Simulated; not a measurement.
Working through a scan of ordered alloys across composition of Nb-Pb mixtures

Computed with the Python package of the program (0.2.0).

Run as a notebook:

In [1]:
```python
from collections import Counter

import dft as az
import numpy as np
```

In [2]:
```python
def fcc(first, a):
    return (
        az.Lattice.fcc(a)
        .space_group(225)
        .atom(first, (0, 0, 0))
        .primitive()
    )
```

In [3]:
```python
A_FIRST, A_LAST = 4.19, 4.95
```

In [4]:
```python
def solve(name, crystal):
    calc = crystal.calculation()
    calc = calc.functional(az.Functional.PBE)
    calc = calc.basis(520)
    calc = calc.kpoints(spacing=0.33).occupations("fermi_dirac", width=0.05)
    calc = calc.band_table()
    calc = calc.relax(force_tolerance=0.03, max_steps=60, fix_cell=["shape"])
    return calc.run(threads=1)


def volume_per_atom(outcome):
    return abs(np.linalg.det(outcome.lattice.cell_ang)) / len(outcome.lattice.sites)
```

In [5]:
```python
def counts(outcome):
    return Counter(site.symbol for site in outcome.lattice.sites)

phases = {}
for k in range(4 + 1):
    a = A_FIRST + (A_LAST - A_FIRST) * k / 4
    cell = fcc("Nb", a).conventional().resolved()
    sites = [site.position for site in cell.sites if site.symbol == "Nb"]
    for position in sites[:k]:
        cell = cell.substitution("Pb", at=position, replaces="Nb")
    phases[f"Nb{4 - k}Pb{k}"] = cell.resolved()

done = {name: solve(name, crystal) for name, crystal in phases.items()}
```

In [6]:
```python
# mixing quantities against the straight line between the end members, both on this lattice
x = {name: counts(o)["Pb"] / (counts(o)["Nb"] + counts(o)["Pb"]) for name, o in done.items()}
first, last = min(x, key=x.get), max(x, key=x.get)
energy = {name: o.report["energy_sigma0_ev"] / len(o.lattice.sites) for name, o in done.items()}
volume = {name: volume_per_atom(o) for name, o in done.items()}
rows = []
for name in sorted(done, key=x.get):
    line = lambda table: (1 - x[name]) * table[first] + x[name] * table[last]
    rows.append((name, x[name], 1000 * (energy[name] - line(energy)), volume[name], 100 * (volume[name] / line(volume) - 1)))
print("| cell | x(Pb) | E_mix (meV/atom) | V (A^3/atom) | excess V (%) |")
print("| --- | --- | --- | --- | --- |")
for row in rows:
    print(f"| {row[0]} | {row[1]:.3f} | {row[2]:+.1f} | {row[3]:.3f} | {row[4]:+.2f} |")
# a fit of these few cells to Omega x(1 - x); small periodic cells, not a random solution
shape = np.array([row[1] * (1 - row[1]) for row in rows])
print("Omega =", round(float(shape @ [row[2] for row in rows] / (shape @ shape)), 1), "meV/atom")
```
```text
| cell | x(Pb) | E_mix (meV/atom) | V (A^3/atom) | excess V (%) |
| --- | --- | --- | --- | --- |
| Nb4Pb0 | 0.000 | +0.0 | 18.863 | +0.00 |
| Nb3Pb1 | 0.250 | -57.0 | 19.334 | -12.25 |
| Nb2Pb2 | 0.500 | +467.5 | 21.901 | -13.10 |
| Nb1Pb3 | 0.750 | +620.3 | 26.651 | -6.06 |
| Nb0Pb4 | 1.000 | +0.0 | 31.541 | +0.00 |
Omega = 1675.3 meV/atom
```

Mixing energies: -57 meV an atom at x(Pb) = 0.25 (volume -12.2 % off the straight line), +467 meV an atom at x(Pb) = 0.50 (volume -13.1 % off the straight line) and +620 meV an atom at x(Pb) = 0.75 (volume -6.1 % off the straight line).

Notes:
- No spin polarisation was allowed.
- For the metals among these phases the mesh is modest: differences between phases can be off by up to 40 meV an atom.
- Atoms and volume are relaxed with the cell's shape held, which in cells of lower than cubic symmetry can hide stresses and shift volumes.
- Spin-orbit coupling, which matters for elements this heavy, is left out.
- These are small ordered cells, with both end members on the same lattice, which need not be their own; they aren't random solutions. Differences under about 40 meV an atom lie within the error of mesh and functional.
- The cells are prototypes set up for this calculation and needn't exist.
- The whole script took 63 s on 1 thread of Arm Neoverse V2, with other jobs on the host, peak memory 0.49 GiB.

(Lines on the test bed's own set-up are left out of the output.)
